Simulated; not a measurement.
# CoC: magnetic order and moments, part 2 of 3

The task, for CoC: relax the cell, then find which magnetic order is lowest.

DFT PBE, scalar-relativistic, plane waves, PAW for the base; runs at other levels say so in their headings and inputs. Steps at another level of theory say so in their titles or inputs.

### Step 4. Relaxing cell and atoms

File input.yaml:

```yaml
crystal:
  lattice:
    - [0.0, 2.1324132802, 2.1324132802]
    - [2.1324132802, 0.0, 2.1324132802]
    - [2.1324132802, 2.1324132802, 0.0]
  atoms:
    - { symbol: Co, position: [0.0, 0.0, 0.0] }
    - { symbol: C, position: [0.25, 0.25, 0.25] }
basis:
  ecutwfc: 420
kpoints:
  mp_grid: { grid: [16, 16, 16] }
hamiltonian:
  xc: pbe
scf:
  occupations: { method: gaussian, width: 0.1 }
output:
  forces: true
  stress: true
  eigenvalues: true
relax:
  adjacent_minimum: "off"
  f_tol: 0.01
  max_steps: 80
  cell: { stress_tol: 0.05 }
```

Command:

```bash
$ dft run input.yaml --threads 1 --pin off --max-ram 2560MiB --backend cpu --events-out ev --progress --plain --runs-dir out
```

The program printed:

```text
Warning: RAYON_NUM_THREADS=1 ignored (pool sized by the plan → 1); use --threads N
Engine: dft, x86_64-unknown-linux-gnu
Pseudopotentials: kind: paw
Pseudopotential: Co, paw, valence charge 17, recommended cutoff 420 eV (normal), Co.paw
Pseudopotential: C, paw, valence charge 4, recommended cutoff 420 eV (normal), C.paw
Functional definition: PBE
  parameter kappa = 0.804
  parameter beta = 0.06672455060314922
  exchange = pbe_x(kappa = kappa, mu = beta*pi^2/3)
  correlation = pbe_c(beta = beta)
Crystal: 2 atoms, lattice volume = 19.393 Å³
Basis set: ecut = 420 eV, 339 PW (Γ), exchange–correlation on 48×48×48 points (8 copies of the dense FFT grid, shifted against one another)
Bands: 15, of which v1, the nominal top of the filled ones, is band 11 counted from 1 (10 counted from 0)
Symmetry: 24 space group operations
Space group: F-43m (ITA 216), of the structure as read, at distance tolerance 2.7e-5 Å
k-points: 145 of 4096 (time reversal used)
Non-local potential: Co, projectors of the file, l = 0: 3, l = 1: 2, l = 2: 3, l = 3: 1
Non-local potential: C, projectors of the file, l = 0: 2, l = 1: 2, l = 2: 1
PAW form: soft (Blöchl's): semilocal exchange-correlation on the pseudo side does not see the compensation charge
PAW one-centre angular grid: Co, 590 points (default); XC on 64 Gauss nodes
PAW one-centre angular grid: C, 110 points (default); XC on 64 Gauss nodes
Initial density: superposition of atomic densities (neutral atoms: chi_scale 0, normalization atom), corrected by the library's trained network
Initial wavefunctions: pseudopotential atomic-orbital guess
Functional: x = pbe(κ = 0.804, μ = 0.2195149727645171), c = pbe(β = 0.06672455060314922)
SCF iter   1: F=—  HF=-5375.963902 eV  |F-HF|=—  |Δ(HF+E_count)|=         —  Δρ=2.52e-2  dr2=9.52e-2  ethr=1.77e-3  ⟨swp⟩=5.1  Hψ=9888  notcnv=0
preconditioner: auto → none  [metal: Δε(μ)=0.035 eV  Ē_g=10.723 eV  σ=0.100 eV  W_gap=0.19  n_scr=8 (ndim 8)  ℏωp=30.4 eV  f_vac=0.000  D(μ)=0.84/eV (n_scr^D=8)  sad-step TF]
SCF iter   2: F=—  HF=-5375.957866 eV  |F-HF|=—  |Δ(HF+E_count)|=   6.04e-3  Δρ=1.60e-2  dr2=4.13e-2  ethr=4.53e-4  ⟨swp⟩=1.5  Hψ=3403  notcnv=0
SCF iter   3: F=—  HF=-5375.953336 eV  |F-HF|=—  |Δ(HF+E_count)|=   4.53e-3  Δρ=3.71e-3  dr2=1.97e-3  ethr=1.96e-4  ⟨swp⟩=1.0  Hψ=2116  notcnv=0
SCF iter   4: F=—  HF=-5375.953149 eV  |F-HF|=—  |Δ(HF+E_count)|=   1.86e-4  Δρ=4.54e-4  dr2=7.73e-6  ethr=9.36e-6  ⟨swp⟩=1.5  Hψ=2316  notcnv=0
SCF iter   5: F=—  HF=-5375.953167 eV  |F-HF|=—  |Δ(HF+E_count)|=   1.71e-5  Δρ=7.20e-5  dr2=4.46e-7  ethr=3.68e-8  ⟨swp⟩=2.0  Hψ=3632  notcnv=0
SCF iter   6: F=-5375.953166 eV  HF=-5375.953166 eV  |F-HF|=1.01e-9  |Δ(HF+E_count)|=   1.43e-7  Δρ=8.06e-6  dr2=7.16e-9  ethr=4.76e-10  ⟨swp⟩=7.0  Hψ=10077  notcnv=0
SCF 1 converged in 6 iterations: F = -5375.953166 eV  dr2 = 7.16e-9
relax step   1: F+E_penalty+E_count = -5375.95316647 eV  Δ(F+E_penalty+E_count) = +0.000e0 eV  max|allowed force component| = 2.776e-17 eV/Å  Δτ_max = 0.0000 Å  P = -0.296 GPa  Ω = 19.393 Å³  (6 SCF iters, dr2 threshold 1.00e-7 eV, accepted)
Crystal: 2 atoms, lattice volume = 19.381 Å³
Initial density: handed on by an earlier stage of this run
Initial wavefunctions: those handed on with the density
iter 1 solved again at ethr=4.62e-8 eV; its pass at ethr=3.10e-3 eV (dr2=9.71e-6 eV) is discarded
SCF iter   1: F=—  HF=-5375.953213 eV  |F-HF|=—  |Δ(HF+E_count)|=         —  Δρ=2.58e-4  dr2=1.06e-5  ethr=4.62e-8  ⟨swp⟩=2.0  Hψ=10535  notcnv=0
preconditioner: auto → none  [metal: Δε(μ)=0.046 eV  Ē_g=10.751 eV  σ=0.100 eV  W_gap=0.25  n_scr=8 (ndim 8)  ℏωp=30.4 eV  f_vac=0.000  D(μ)=0.77/eV (n_scr^D=8)]
SCF iter   2: F=—  HF=-5375.953212 eV  |F-HF|=—  |Δ(HF+E_count)|=   6.87e-7  Δρ=1.13e-4  dr2=2.12e-6  ethr=4.62e-8  ⟨swp⟩=1.0  Hψ=2175  notcnv=0
iter 3 did not close the SCF: its close was put off for the readings that it lacked (scf_convergence_deferred on its scf_iter line)
SCF iter   3: F=-5375.953212 eV  HF=-5375.953212 eV  |F-HF|=3.61e-9  |Δ(HF+E_count)|=   2.53e-7  Δρ=6.88e-6  dr2=2.17e-9  ethr=1.01e-8  ⟨swp⟩=1.0  Hψ=2175  notcnv=0
iter 4 did not close the SCF: its close was put off for the readings that it lacked (scf_convergence_deferred on its scf_iter line)
SCF iter   4: F=-5375.953212 eV  HF=-5375.953212 eV  |F-HF|=1.11e-10  |Δ(HF+E_count)|=   4.79e-9  Δρ=9.22e-7  dr2=8.66e-11  ethr=1.03e-11  ⟨swp⟩=2.0  Hψ=3134  notcnv=0
iter 5 did not close the SCF: its close was put off for the readings that it lacked (scf_convergence_deferred on its scf_iter line)
SCF iter   5: F=-5375.953212 eV  HF=-5375.953212 eV  |F-HF|=1.09e-11  |Δ(HF+E_count)|=  1.09e-11  Δρ=3.40e-7  dr2=1.05e-11  ethr=1.00e-12  ⟨swp⟩=2.9  Hψ=3456  notcnv=0
SCF iter   6: F=-5375.953212 eV  HF=-5375.953212 eV  |F-HF|=9.09e-13  |Δ(HF+E_count)|=  1.82e-12  Δρ=4.32e-8  dr2=1.27e-13  ethr=1.00e-12  ⟨swp⟩=1.0  Hψ=4930  notcnv=0
SCF 2 converged in 6 iterations: F = -5375.953212 eV  dr2 = 1.27e-13
relax step   2: F+E_penalty+E_count = -5375.95321181 eV  Δ(F+E_penalty+E_count) = -4.534e-5 eV  max|allowed force component| = 6.939e-17 eV/Å  Δτ_max = 0.0000 Å  P = -0.153 GPa  Ω = 19.381 Å³  energy of the carried Pulay correction = +2.922e-5 eV  (6 SCF iters, dr2 threshold 2.00e-7 eV, accepted)
Crystal: 2 atoms, lattice volume = 19.369 Å³
iter 1 solved again at ethr=5.54e-8 eV; its pass at ethr=3.10e-3 eV (dr2=1.16e-5 eV) is discarded
SCF iter   1: F=—  HF=-5375.953250 eV  |F-HF|=—  |Δ(HF+E_count)|=         —  Δρ=2.80e-4  dr2=1.26e-5  ethr=5.54e-8  ⟨swp⟩=2.0  Hψ=10538  notcnv=0
preconditioner: auto → none  [metal: Δε(μ)=0.047 eV  Ē_g=10.757 eV  σ=0.100 eV  W_gap=0.25  n_scr=8 (ndim 8)  ℏωp=30.4 eV  f_vac=0.000  D(μ)=0.77/eV (n_scr^D=8)]
SCF iter   2: F=—  HF=-5375.953249 eV  |F-HF|=—  |Δ(HF+E_count)|=   8.89e-7  Δρ=1.24e-4  dr2=2.56e-6  ethr=5.54e-8  ⟨swp⟩=1.0  Hψ=2175  notcnv=0
iter 3 did not close the SCF: its close was put off for the readings that it lacked (scf_convergence_deferred on its scf_iter line)
SCF iter   3: F=-5375.953249 eV  HF=-5375.953249 eV  |F-HF|=4.37e-9  |Δ(HF+E_count)|=   3.11e-7  Δρ=7.56e-6  dr2=2.40e-9  ethr=1.22e-8  ⟨swp⟩=1.0  Hψ=2175  notcnv=0
iter 4 did not close the SCF: its close was put off for the readings that it lacked (scf_convergence_deferred on its scf_iter line)
SCF iter   4: F=-5375.953249 eV  HF=-5375.953249 eV  |F-HF|=4.87e-10  |Δ(HF+E_count)|=   5.52e-9  Δρ=1.99e-6  dr2=4.01e-10  ethr=1.14e-11  ⟨swp⟩=2.7  Hψ=3794  notcnv=0
iter 5 did not close the SCF: its close was put off for the readings that it lacked (scf_convergence_deferred on its scf_iter line)
SCF iter   5: F=-5375.953249 eV  HF=-5375.953249 eV  |F-HF|=3.64e-12  |Δ(HF+E_count)|=  9.19e-11  Δρ=2.30e-7  dr2=2.83e-12  ethr=1.91e-12  ⟨swp⟩=2.5  Hψ=3250  notcnv=0
SCF iter   6: F=-5375.953249 eV  HF=-5375.953249 eV  |F-HF|=4.55e-12  |Δ(HF+E_count)|=  7.28e-12  Δρ=5.85e-8  dr2=3.09e-13  ethr=1.00e-12  ⟨swp⟩=1.0  Hψ=4930  notcnv=0
SCF 3 converged in 6 iterations: F = -5375.953249 eV  dr2 = 3.09e-13
relax step   3: F+E_penalty+E_count = -5375.95324898 eV  Δ(F+E_penalty+E_count) = -3.717e-5 eV  max|allowed force component| = 1.850e-17 eV/Å  Δτ_max = 0.0000 Å  P = +0.001 GPa  Ω = 19.369 Å³  energy of the carried Pulay correction = +6.055e-5 eV  (6 SCF iters, dr2 threshold 5.87e-8 eV, accepted)
Initial wavefunctions: pseudopotential atomic-orbital guess (no wavefunctions were taken with the density)
iter 1 solved again at ethr=3.16e-8 eV; its pass at ethr=3.10e-3 eV (dr2=6.65e-6 eV) is discarded
SCF iter   1: F=—  HF=-5375.953197 eV  |F-HF|=—  |Δ(HF+E_count)|=         —  Δρ=9.80e-6  dr2=5.11e-9  ethr=3.16e-8  ⟨swp⟩=3.0  Hψ=16382  notcnv=0
preconditioner: auto → none  [metal: Δε(μ)=0.046 eV  Ē_g=10.757 eV  σ=0.100 eV  W_gap=0.25  n_scr=8 (ndim 8)  ℏωp=30.4 eV  f_vac=0.000  D(μ)=0.77/eV (n_scr^D=8)]
SCF iter   2: F=—  HF=-5375.953194 eV  |F-HF|=—  |Δ(HF+E_count)|=   2.41e-6  Δρ=4.44e-6  dr2=7.99e-10  ethr=2.43e-11  ⟨swp⟩=2.1  Hψ=3585  notcnv=0
iter 3 did not close the SCF: its close was put off for the readings that it lacked (scf_convergence_deferred on its scf_iter line)
SCF iter   3: F=-5375.953194 eV  HF=-5375.953194 eV  |F-HF|=3.64e-12  |Δ(HF+E_count)|=  3.35e-10  Δρ=3.92e-7  dr2=1.12e-11  ethr=3.80e-12  ⟨swp⟩=2.8  Hψ=3105  notcnv=0
iter 4 did not close the SCF: its close was put off for the readings that it lacked (scf_convergence_deferred on its scf_iter line)
SCF iter   4: F=-5375.953194 eV  HF=-5375.953194 eV  |F-HF|=0.00e0  |Δ(HF+E_count)|=  4.55e-12  Δρ=9.05e-8  dr2=7.14e-13  ethr=1.00e-12  ⟨swp⟩=1.0  Hψ=2175  notcnv=0
iter 5 did not close the SCF: its close was put off for the readings that it lacked (scf_convergence_deferred on its scf_iter line)
SCF iter   5: F=-5375.953194 eV  HF=-5375.953194 eV  |F-HF|=0.00e0  |Δ(HF+E_count)|=  1.82e-12  Δρ=1.13e-8  dr2=1.01e-14  ethr=1.00e-12  ⟨swp⟩=1.0  Hψ=2175  notcnv=0
iter 6 did not close the SCF: its close was put off for the readings that it lacked (scf_convergence_deferred on its scf_iter line)
SCF iter   6: F=-5375.953194 eV  HF=-5375.953194 eV  |F-HF|=0.00e0  |Δ(HF+E_count)|=  1.82e-12  Δρ=5.28e-9  dr2=3.65e-15  ethr=1.00e-12  ⟨swp⟩=1.0  Hψ=2175  notcnv=0
SCF iter   7: F=-5375.953194 eV  HF=-5375.953194 eV  |F-HF|=9.09e-13  |Δ(HF+E_count)|=  9.09e-13  Δρ=1.48e-9  dr2=3.09e-16  ethr=1.00e-12  ⟨swp⟩=2.2  Hψ=6005  notcnv=0
SCF 4 converged in 7 iterations: F = -5375.953194 eV  dr2 = 3.09e-16
relax step   4: F+E_penalty+E_count = -5375.95319429 eV  Δ(F+E_penalty+E_count) = +5.469e-5 eV  max|allowed force component| = 2.891e-17 eV/Å  Δτ_max = 0.0000 Å  P = -0.003 GPa  Ω = 19.369 Å³  stress off target by 3.12e-3 GPa  SCF on the basis re-selected at this cell (its energy is not comparable with the rows above)  (7 SCF iters)
basis re-selected at this cell: Δ(F+E_penalty+E_count) = +5.469e-5 eV, ΔP = -0.004 GPa vs the last step (what re-selecting the basis moved, of the pressure what is left beyond the Pulay correction that the steps carried, after the strain that the cell walked since its last selection, with what the two solves' SCF thresholds leave and, on support functions, any second-order correction that the steps lacked; it is no measure of the basis error at this ecutwfc). This SCF's stress stands 3.12e-3 GPa from its target on what of the cell is left free (relax.cell.stress_tol is 5.00e-2 GPa) and its largest allowed force component is 2.89e-17 eV/Å (relax.f_tol is 1.00e-2 eV/Å): within both
SCF converged after 7 iterations
Free energy (F): -5375.953194 eV
Harris-Foulkes:  -5375.953194 eV  (|F-HF|=9.09e-13)
Internal energy: -5375.949352 eV  (E = F + TS)
E sigma→0 (E₀):  -5375.951273 eV
Entropy (-TS):   -0.003842 eV (-1.921 meV/atom)
Fermi energy:    13.687236 eV
--- Per-component energies (eV) ---
  E_band       = -314.087755
  E_kinetic    = 543.741930
  E_local      = -3486.603254  (includes V_loc(G=0)·N_el)
  E_nonlocal   = 478.450541
  E_hartree    = 1454.459649
  E_xc         = -207.362658
  E_vxc        = -265.155997  (∫ρ·V_xc dr)
  E_paw        = -1612.743818  (= ΣΔE_a)
  E_vpaw       = -493.440313  (= ΣTr[D̂ρ^β])
  E_aug_tail   = 0.000041  (compensation charges beyond the density's cutoff)
  E_ewald      = -2545.891782
  E_smearing   = -0.003842  (= −TS)
  E_closure    = 0.000000  (closes the sum)
  Σ components = -5375.953194   (vs F -5375.953194, Δ=0.00e0)
--- Forces (eV/Å), atoms counted from 1 ---
  atom   1  Co     0.00000000     0.00000000    -0.00000000
  atom   2  C      0.00000000     0.00000000     0.00000000
  max |Σ_I F_I| component: 1.67e-16 eV/Å
--- Stress (GPa, compression-positive) ---
       -0.003116       0.000000       0.000000
        0.000000      -0.003116      -0.000000
        0.000000      -0.000000      -0.003116
  P = ⅓ Tr σ = -0.0031 GPa (-0.031 kbar)
--- Band table (eV; the first three rows and the last of 145) ---
  k-point 0: bands = ["-81.8674", "-45.1406", "-45.1406", "-45.1406", "-0.0352", "8.9471", "8.9471", "8.9471", "11.9392", "11.9392", "19.0507", "19.0507", "19.0507", "21.5655", "28.9112"]
  k-point 1: bands = ["-81.8674", "-45.1424", "-45.1409", "-45.1409", "0.0389", "8.8973", "8.9721", "8.9721", "11.9285", "11.9285", "18.7788", "18.9832", "18.9832", "21.7378", "28.6300"]
  k-point 2: bands = ["-81.8669", "-45.1474", "-45.1417", "-45.1417", "0.2566", "8.7593", "9.0420", "9.0420", "11.9046", "11.9046", "18.0631", "18.7938", "18.7938", "22.1781", "27.9640"]
  k-point 144: bands = ["-81.8621", "-45.1745", "-45.1698", "-45.1594", "3.3769", "8.1559", "9.7404", "10.6742", "11.5199", "11.9430", "13.0058", "13.8279", "15.1484", "24.0309", "27.7571"]
--- Relaxed structure (3 steps of the walk, 3 accepted, 1 SCFs on fresh bases) ---
  F+E_penalty+E_count = -5375.95319429 eV   max|allowed force component| = 2.891e-17 eV/Å   (the final SCF, on the basis selected at the relaxed cell)
  cell:  # Å, volume = 19.3692 Å³
    - [-2.0381488131582357e-33, 2.1315410342898495, 2.1315410342898495]
    - [2.1315410342898495, 2.6495934571057068e-33, 2.1315410342898495]
    - [2.1315410342898495, 2.1315410342898495, -1.426704169210765e-33]
  atoms:
    - { symbol: Co, position: [-5.1555907109054165e-34, 2.145026792128531e-34, 5.0803266129359945e-34] }
    - { symbol: C, position: [0.25, 0.25, 0.25] }
```

Wall time 27 s (1 thread of Intel Xeon Platinum 8259CL at 2.50GHz (Skylake/Cascade Lake), shared host); peak memory 0.42 GiB.

The steps of the relaxation:

| step | energy from step 1 (eV/cell) | largest force component (eV/Å) | pressure (GPa) | volume (Å³) |
| --- | --- | --- | --- | --- |
| 1 | 0.0000 | 0.0000 | -0.30 | 19.39 |
| 2 | 0.0000 | 0.0000 | -0.15 | 19.38 |
| 3 | -0.0001 | 0.0000 | 0.00 | 19.37 |
| 4 | 0.0000 | 0.0000 | 0.00 | 19.37 |

Step 1 is the start. Step 4 repeats the geometry before it on a plane-wave basis chosen anew for that cell, so its energy need not be comparable with the rows above.

Lengths and angles in the start's conventional setting:

|  | before | after | change |
| --- | --- | --- | --- |
| a (Å) | 4.265 | 4.263 | 0.0 % |
| b (Å) | 4.265 | 4.263 | 0.0 % |
| c (Å) | 4.265 | 4.263 | 0.0 % |
| volume (Å³/atom) | 9.70 | 9.68 | -0.1 % |
| shortest distance (Å) | 1.847 | 1.846 | 0.0 % |
| space group (0.01 Å) | F-43m | F-43m | same |

The run keeps the 24 symmetry operations of the start, so it could not have lowered the symmetry.

### Step 5. Magnetic start: large parallel starting moments

File input.yaml:

```yaml
crystal:
  lattice:
    - [0.0, 2.1315410343, 2.1315410343]
    - [2.1315410343, 0.0, 2.1315410343]
    - [2.1315410343, 2.1315410343, 0.0]
  atoms:
    - { symbol: Co, position: [0.0, 0.0, 0.0], spin: 3.5 }
    - { symbol: C, position: [0.25, 0.25, 0.25] }
basis:
  ecutwfc: 420
kpoints:
  mp_grid: { grid: [16, 16, 16] }
hamiltonian:
  xc: pbe
scf:
  occupations: { method: gaussian, width: 0.1 }
  lower_state_search: "off"
output:
  forces: true
  stress: true
  eigenvalues: true
  populations: true
magnetization:
  spin_polarized: true
```

Command:

```bash
$ dft run input.yaml --threads 1 --pin off --max-ram 2560MiB --backend cpu --events-out ev --progress --plain --runs-dir out
```

The program printed, cut to the lines that bear on the results:

```text
Warning: RAYON_NUM_THREADS=1 ignored (pool sized by the plan → 1); use --threads N
[...]
[... 4 set-up lines as earlier in the session ...]
[...]
Crystal: 2 atoms, lattice volume = 19.369 Å³
Basis set: ecut = 420 eV, 339 PW (Γ), exchange–correlation on 48×48×48 points (8 copies of the dense FFT grid, shifted against one another)
[...]
WARN: the starting moments were not kept: the SCF closed with an absolute magnetisation of 4.3e-7 μB, where they sum to 3.5 μB in size (1 site). That is at most 0.1 of that sum. Measured as dr2_m measures the in/out step, that magnetisation stands 8.1e-14 eV from none, at or under the [...]
--- Stress (GPa, compression-positive) ---
       -0.003099       0.000000       0.000000
       -0.000000      -0.003099      -0.000000
        0.000000      -0.000000      -0.003099
  P = ⅓ Tr σ = -0.0031 GPa (-0.031 kbar)
--- Band table (eV; the first three rows and the last of 290) ---
  k-point 0 ↑: bands = ["-81.8674", "-45.1406", "-45.1406", "-45.1406", "-0.0352", "8.9471", "8.9471", "8.9471", "11.9392", "11.9392", "19.0507", "19.0507", "19.0507", "21.5655", "28.9112", "28.9112", "28.9112"]
[...]
--- Löwdin populations: 2 sites ---
  site symbol       q [e]    m [muB]
     0     Co     16.2645     0.0000
     1      C      4.6292    -0.0000
  spilling = 0.005063 (of n_electrons = 21.000000)
```

Run time: 20 s. Hardware: 1 thread of Intel Xeon Platinum 8259CL at 2.50GHz (Skylake/Cascade Lake), shared host; peak memory 0.43 GiB.

Result: -2687.9756 eV/atom at zero smearing, pressure 0.00 GPa and no gap on the mesh. The moments have vanished. The log warns that the starting moments were lost.

### Step 6. Start: antiferromagnetic, doubled cell, propagation vector (0, 0, 1/2)

File input.yaml:

```yaml
crystal:
  lattice:
    - [0.0, 2.1315410343, 2.1315410343]
    - [2.1315410343, 0.0, 2.1315410343]
    - [4.2630820686, 4.2630820686, 0.0]
  atoms:
    - { symbol: Co, position: [1.0, 0.0, 0.0], spin: 2.0 }
    - { symbol: C, position: [0.25, 0.25, 0.125] }
    - { symbol: Co, position: [1.0, 0.0, 0.5], spin: -2.0 }
    - { symbol: C, position: [0.25, 0.25, 0.625] }
basis:
  ecutwfc: 420
kpoints:
  mp_grid: { grid: [16, 16, 8] }
hamiltonian:
  xc: pbe
scf:
  occupations: { method: gaussian, width: 0.1 }
  lower_state_search: "off"
output:
  forces: true
  stress: true
  eigenvalues: true
  populations: true
magnetization:
  spin_polarized: true
```

Command:

```bash
$ dft run input.yaml --threads 1 --pin off --max-ram 2560MiB --backend cpu --events-out ev --progress --plain --runs-dir out
```

The program printed, cut to the lines that bear on the results:

```text
Warning: RAYON_NUM_THREADS=1 ignored (pool sized by the plan → 1); use --threads N
[...]
[... 4 set-up lines as earlier in the session ...]
[...]
Crystal: 4 atoms, lattice volume = 38.738 Å³
Basis set: ecut = 420 eV, 707 PW (Γ), exchange–correlation on 48×48×90 points (8 copies of the dense FFT grid, shifted against one another)
[...]
WARN: the starting moments were not kept: the SCF closed with an absolute magnetisation of 3.9e-6 μB, where they sum to 4 μB in size (2 sites). That is at most 0.1 of that sum. Measured as dr2_m measures the in/out step, that magnetisation stands 4.9e-12 eV from none, at or under the [...]
  atom   3  Co    -0.00000108    -0.00000108     0.00000108
  atom   4  C      0.00000187     0.00000187    -0.00000187
[...]
--- Stress (GPa, compression-positive) ---
       -0.003188      -0.000011       0.000011
       -0.000011      -0.003188       0.000011
        0.000011       0.000011      -0.003188
  P = ⅓ Tr σ = -0.0032 GPa (-0.032 kbar)
--- Band table (eV; the first three rows and the last of 426) ---
[...]
--- Löwdin populations: 4 sites ---
  site symbol       q [e]    m [muB]
     0     Co     16.2645    -0.0000
     1      C      4.6292    -0.0000
     2     Co     16.2645    -0.0000
     3      C      4.6292     0.0000
  spilling = 0.005063 (of n_electrons = 42.000000)
```

It took 93 s on 1 thread of Intel Xeon Platinum 8259CL at 2.50GHz (Skylake/Cascade Lake), shared host; peak memory 0.71 GiB.

This run gives -2687.9756 eV/atom at zero smearing, pressure 0.00 GPa and no gap on the mesh. The moments have vanished. The log warns that the starting moments were lost.

### Step 7. Which state is lowest

All runs keep the base geometry. A propagation vector, in units of the reciprocal vectors, doubles the cell. Energies are extrapolated to zero smearing. Site moments are spin moments in atom-centred spheres that scale with the neighbour distance.

```tsv
start	ends	energy above the lowest (meV/atom)	site moments (μB)	gap on the mesh (eV)	pressure (GPa)	CPU time
no spin	non-magnetic (imposed)	0.00	none	metal	0.0	27 s
large parallel starting moments	non-magnetic	0.00	none over 0.05	metal	0.0	20 s
antiferromagnetic, doubled cell, propagation vector (0, 0, 1/2)	non-magnetic	0.00	none over 0.05	metal	0.0	93 s
```

### Step 8. Start: no spin polarisation, with r2SCAN

File input.yaml:

```yaml
crystal:
  lattice:
    - [0.0, 2.1315410343, 2.1315410343]
    - [2.1315410343, 0.0, 2.1315410343]
    - [2.1315410343, 2.1315410343, 0.0]
  atoms:
    - { symbol: Co, position: [0.0, 0.0, 0.0] }
    - { symbol: C, position: [0.25, 0.25, 0.25] }
basis:
  ecutwfc: 500
kpoints:
  mp_grid: { grid: [16, 16, 16] }
hamiltonian:
  xc: r2scan
scf:
  occupations: { method: gaussian, width: 0.1 }
  lower_state_search: "off"
output:
  forces: true
  stress: true
  eigenvalues: true
```

Command:

```bash
$ dft run input.yaml --threads 1 --pin off --max-ram 2560MiB --backend cpu --events-out ev --progress --plain --runs-dir out
```

The program printed, cut to the lines that bear on the results:

```text
Warning: RAYON_NUM_THREADS=1 ignored (pool sized by the plan → 1); use --threads N
[...]
[... 1 set-up line as earlier in the session ...]
Pseudopotential: Co, paw, valence charge 17, recommended cutoff 500 eV (meta_gga), Co.paw
Pseudopotential: C, paw, valence charge 4, recommended cutoff 500 eV (meta_gga), C.paw
Functional definition: r2SCAN
[...]
Crystal: 2 atoms, lattice volume = 19.369 Å³
[...]
  atom   2  C      0.00000000     0.00000000     0.00000000
[...]
--- Stress (GPa, compression-positive) ---
       -5.221988      -0.000000       0.000000
        0.000000      -5.221988      -0.000000
        0.000000      -0.000000      -5.221988
  P = ⅓ Tr σ = -5.2220 GPa (-52.220 kbar)
--- Band table (eV; the first three rows and the last of 145) ---
  k-point 0: bands = ["-85.5039", "-47.3236", "-47.3236", "-47.3236", "-0.9132", "8.6517", "8.6517", "8.6517", "11.6162", "11.6162", "19.2664", "19.2664", "19.2664", "22.0241", "29.4782"]
[...]
```

Run time: 10 s. Hardware: 1 thread of Intel Xeon Platinum 8259CL at 2.50GHz (Skylake/Cascade Lake), shared host; peak memory 0.48 GiB.

Result: -2690.9663 eV/atom at zero smearing, pressure -5.22 GPa and no gap on the mesh.

(Part 2 of 3 ends here.)
